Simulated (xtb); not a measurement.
# doublet C4H11As+ at 3 levels

Wanted: a comparison of 3 runs (GFN2-xTB, GFN0-xTB, GFN1-xTB) of doublet C4H11As+. 

Program for the calculation: xtb 6.7.1.

5 further runs of the same task are left out: 5 set aside as unsound or not needed.

## Step 1: The system as given

The species is C4H11As+ (16 atoms), meant as a doublet with charge +1. SMILES of the parent species: `CCC(C)[AsH2]`. Geometry: a GFN2-xTB relaxation, a rough one for these elements and not checked as a minimum. This is one conformer, not always the lowest. That shape belongs to the parent species and isn't relaxed for this state.

Bond lengths: C1–C2 1.523 Å, C2–C3 1.530 Å, C3–C4 1.523 Å, C3–As5 2.004 Å, C1–H6 1.088 Å, C1–H7 1.087 Å, C1–H8 1.093 Å, C2–H9 1.096 Å, C2–H10 1.095 Å, C3–H11 1.100 Å, C4–H12 1.089 Å, C4–H13 1.091 Å, C4–H14 1.091 Å, As5–H15 1.504 Å, As5–H16 1.503 Å. Some angles: C1–C2–C3 113.8°, C2–C3–C4 112.8°, C2–C3–As5 111.2°, C4–C3–As5 112.6°, C1–C2–H9 108.6°, C1–C2–H10 109.2°, C3–C2–H9 108.3°, C3–C2–H10 109.3°, C2–C1–H6 110.3°, C2–C1–H7 111.2°.

## Step 2: Energy and gradient at GFN2-xTB (run 1)

mol.xyz

```xyz
16

C     -0.260210     1.680170    -0.670090
C      0.848750     0.943530     0.069330
C      0.456520    -0.463560     0.525170
C      0.225140    -1.417250    -0.639100
As    -1.093510    -0.406840     1.793750
H      0.054070     2.694030    -0.908900
H     -0.515080     1.176150    -1.599290
H     -1.155590     1.735500    -0.045740
H      1.127390     1.527260     0.954460
H      1.732160     0.882130    -0.574210
H      1.297750    -0.850490     1.119270
H     -0.648180    -1.121440    -1.219090
H      1.089490    -1.435910    -1.303950
H      0.056520    -2.429540    -0.270000
H     -2.147010    -0.622200     0.741940
H     -1.068220    -1.891540     2.026440
```

Command:

```sh
$ xtb mol.xyz --chrg 1 --uhf 1 --gfn 2 --grad | tee mol.out
```

The log of the run:

```text
* xtb version 6.7.1
[...]
          :  # basis functions                  37          :
[...]
          :  # electrons                        31          :
[...]
          :  Hamiltonian                  GFN2-xTB          :
[...]
          :  net charge                          1          :
          :  unpaired electrons                  1          :
[...]
   *** convergence criteria satisfied after 13 iterations ***
[...]
         ::                     SUMMARY                     ::
         :::::::::::::::::::::::::::::::::::::::::::::::::::::
         :: total energy             -16.040498080296 Eh    ::
         :: gradient norm              0.061527165414 Eh/a0 ::
         :: HOMO-LUMO gap              6.296992950235 eV    ::
         ::.................................................::
         :: SCC energy               -16.246591415188 Eh    ::
         :: -> isotropic ES            0.086780008228 Eh    ::
         :: -> anisotropic ES         -0.009500802051 Eh    ::
         :: -> anisotropic XC          0.009910890273 Eh    ::
         :: -> dispersion             -0.008892661739 Eh    ::
         :: repulsion energy           0.206093334892 Eh    ::
         :: add. restraining           0.000000000000 Eh    ::
         :: total charge               1.000000000018 e     ::
         :::::::::::::::::::::::::::::::::::::::::::::::::::::
[...]
        16        1.0014           -0.5908404             -16.0776 (HOMO)
        17                         -0.3594302              -9.7806 (LUMO)
[...]
     #   Z          covCN         q      C6AA      α(0)
     1   6 C        3.751    -0.126    22.985     6.837
     2   6 C        3.845    -0.074    21.886     6.655
     3   6 C        3.790    -0.018    20.899     6.511
     4   6 C        3.790    -0.130    22.999     6.830
     5  33 As       2.944     0.259   206.868    26.358
     6   1 H        0.925     0.092     1.855     2.130
     7   1 H        0.925     0.087     1.909     2.161
     8   1 H        0.924     0.095     1.833     2.117
     9   1 H        0.924     0.100     1.786     2.090
    10   1 H        0.924     0.135     1.499     1.914
    11   1 H        0.924     0.104     1.747     2.067
    12   1 H        0.925     0.103     1.758     2.073
    13   1 H        0.924     0.141     1.455     1.886
    14   1 H        0.924     0.094     1.839     2.121
[...]
molecular dipole:
                 x           y           z       tot (Debye)
 q only:       -0.273      -0.415       0.726
   full:       -0.308      -0.553       1.040       3.095
molecular quadrupole (traceless):
[...]
          | TOTAL ENERGY              -16.040498080296 Eh   |
          | GRADIENT NORM               0.061527165414 Eh/α |
          | HOMO-LUMO GAP               6.296992950235 eV   |
           -------------------------------------------------
[...]
```

Standard error:

```text
normal termination of xtb
```

Wall time 0.029 s (1 thread of Intel Xeon 6975P-C (Granite Rapids), shared host).

## Step 3: Energy and forces at GFN0-xTB (run 2)

struc.xyz

```xyz
16
C4H11As
C     -0.260210     1.680170    -0.670090
C      0.848750     0.943530     0.069330
C      0.456520    -0.463560     0.525170
C      0.225140    -1.417250    -0.639100
As    -1.093510    -0.406840     1.793750
H      0.054070     2.694030    -0.908900
H     -0.515080     1.176150    -1.599290
H     -1.155590     1.735500    -0.045740
H      1.127390     1.527260     0.954460
H      1.732160     0.882130    -0.574210
H      1.297750    -0.850490     1.119270
H     -0.648180    -1.121440    -1.219090
H      1.089490    -1.435910    -1.303950
H      0.056520    -2.429540    -0.270000
H     -2.147010    -0.622200     0.741940
H     -1.068220    -1.891540     2.026440
```

Command:

```sh
$ xtb struc.xyz --grad --chrg 1 --uhf 1 --gfn 0 -P 1 > run.log
```

The log of the run (excerpt; [...] marks lines left out):

```text
* xtb version 6.7.1
[...]
          :  # basis functions                  48          :
[...]
          :  # electrons                        31          :
[...]
 Zeroth order Hamiltonian       ...        0 min,  0.000 sec (  9.454%)
[...]
         ::                     SUMMARY                     ::
         :::::::::::::::::::::::::::::::::::::::::::::::::::::
         :: total energy             -15.301149307547 Eh    ::
         :: gradient norm              0.046920053448 Eh/a0 ::
         :: HOMO-LUMO gap              5.284691883729 eV    ::
         ::.................................................::
         :: H0 energy                -16.844707485163 Eh    ::
         :: repulsion energy           0.224011272956 Eh    ::
         :: electrostat energy         1.323780002795 Eh    ::
         :: -> Gsolv                   0.000000000000 Eh    ::
         ::    -> Gsasa                0.000000000000 Eh    ::
         ::    -> Gshift               0.000000000000 Eh    ::
         :: dispersion energy         -0.004233098134 Eh    ::
         :: short-range corr.          0.000000000000 Eh    ::
         :: add. restraining           0.000000000000 Eh    ::
         :: total charge               1.000000000000 e     ::
         :::::::::::::::::::::::::::::::::::::::::::::::::::::
[...]
        16        1.0000           -0.4271624             -11.6237 (HOMO)
        17                         -0.2329536              -6.3390 (LUMO)
[...]
          | TOTAL ENERGY              -15.301149307547 Eh   |
          | GRADIENT NORM               0.046920053448 Eh/α |
          | HOMO-LUMO GAP               5.284691883729 eV   |
           -------------------------------------------------
[...]
```

Standard error:

```text
normal termination of xtb
```

Wall time 0.029 s (1 thread of Intel Xeon 6975P-C (Granite Rapids), shared host).

## Step 4: Energy and forces at GFN1-xTB (run 3)

.CHRG

```
1
```

.UHF

```
1
```

in.coord

```
$coord angs
    -0.2602100     1.6801700    -0.6700900  C
     0.8487500     0.9435300     0.0693300  C
     0.4565200    -0.4635600     0.5251700  C
     0.2251400    -1.4172500    -0.6391000  C
    -1.0935100    -0.4068400     1.7937500  As
     0.0540700     2.6940300    -0.9089000  H
    -0.5150800     1.1761500    -1.5992900  H
    -1.1555900     1.7355000    -0.0457400  H
     1.1273900     1.5272600     0.9544600  H
     1.7321600     0.8821300    -0.5742100  H
     1.2977500    -0.8504900     1.1192700  H
    -0.6481800    -1.1214400    -1.2190900  H
     1.0894900    -1.4359100    -1.3039500  H
     0.0565200    -2.4295400    -0.2700000  H
    -2.1470100    -0.6222000     0.7419400  H
    -1.0682200    -1.8915400     2.0264400  H
$end
```

Command:

```sh
$ xtb in.coord --grad --gfn1 --json > out.txt
```

The log of the run (excerpt; [...] marks lines left out):

```text
* xtb version 6.7.1
[...]
[WARNING] Please study the warnings concerning your input carefully
-1- prog_main_parseArguments: The use of '--gfn1' is discouraged, please use '--gfn 1' next time
########################################################################
[...]
          :  # basis functions                  48          :
[...]
          :  # electrons                        31          :
[...]
          :  Hamiltonian                  GFN1-xTB          :
[...]
          :  net charge                          1          :
          :  unpaired electrons                  1          :
[...]
   *** convergence criteria satisfied after 14 iterations ***
[...]
         ::                     SUMMARY                     ::
         :::::::::::::::::::::::::::::::::::::::::::::::::::::
         :: total energy             -16.224520855159 Eh    ::
         :: gradient norm              0.067455700447 Eh/a0 ::
         :: HOMO-LUMO gap              5.613022726053 eV    ::
         ::.................................................::
         :: SCC energy               -16.417683568491 Eh    ::
         :: -> electrostatic           0.110125433044 Eh    ::
         :: repulsion energy           0.199647605474 Eh    ::
         :: dispersion energy         -0.006484892142 Eh    ::
         :: halogen bond corr.         0.000000000000 Eh    ::
         :: add. restraining           0.000000000000 Eh    ::
         :: total charge               1.000000000001 e     ::
         :::::::::::::::::::::::::::::::::::::::::::::::::::::
[...]
        16        1.0015           -0.6477216             -17.6254 (HOMO)
        17                         -0.4414468             -12.0124 (LUMO)
[...]
          | TOTAL ENERGY              -16.224520855159 Eh   |
          | GRADIENT NORM               0.067455700447 Eh/α |
          | HOMO-LUMO GAP               5.613022726053 eV   |
           -------------------------------------------------
[...]
```

Standard error:

```text
normal termination of xtb
```

It took 0.037 s on 1 thread of Intel Xeon 6975P-C (Granite Rapids), shared host.

## Step 5: The series

| run | level | energy (Eh) | HOMO energy (eV) | LUMO energy (eV) | dispersion energy (kJ/mol) | wall time |
| --- | --- | --- | --- | --- | --- | --- |
| 1 | GFN2-xTB | -16.040498 | -16.08 | -9.78 | -23.35 | 0.029 s |
| 2 | GFN0-xTB | -15.301149 | -11.62 | -6.34 | -11.11 | 0.029 s |
| 3 | GFN1-xTB | -16.224521 | -17.63 | -12.01 | -17.03 | 0.037 s |

## Step 6: Summary of results

| quantity | value |
| --- | --- |
| run 3: total energy | -16.22452 Eh |
| run 3: HOMO energy (partly filled) | -17.63 eV |
| run 3: LUMO energy | -12.01 eV |
| run 3: dispersion energy | -17.03 kJ/mol |
| run 3: largest force on an atom | 2.413 eV/Å |

What this shows: Force-field and semi-empirical energies have zeros of their own, so their totals don't compare. All runs together took 0.095 s, the longest 0.037 s.
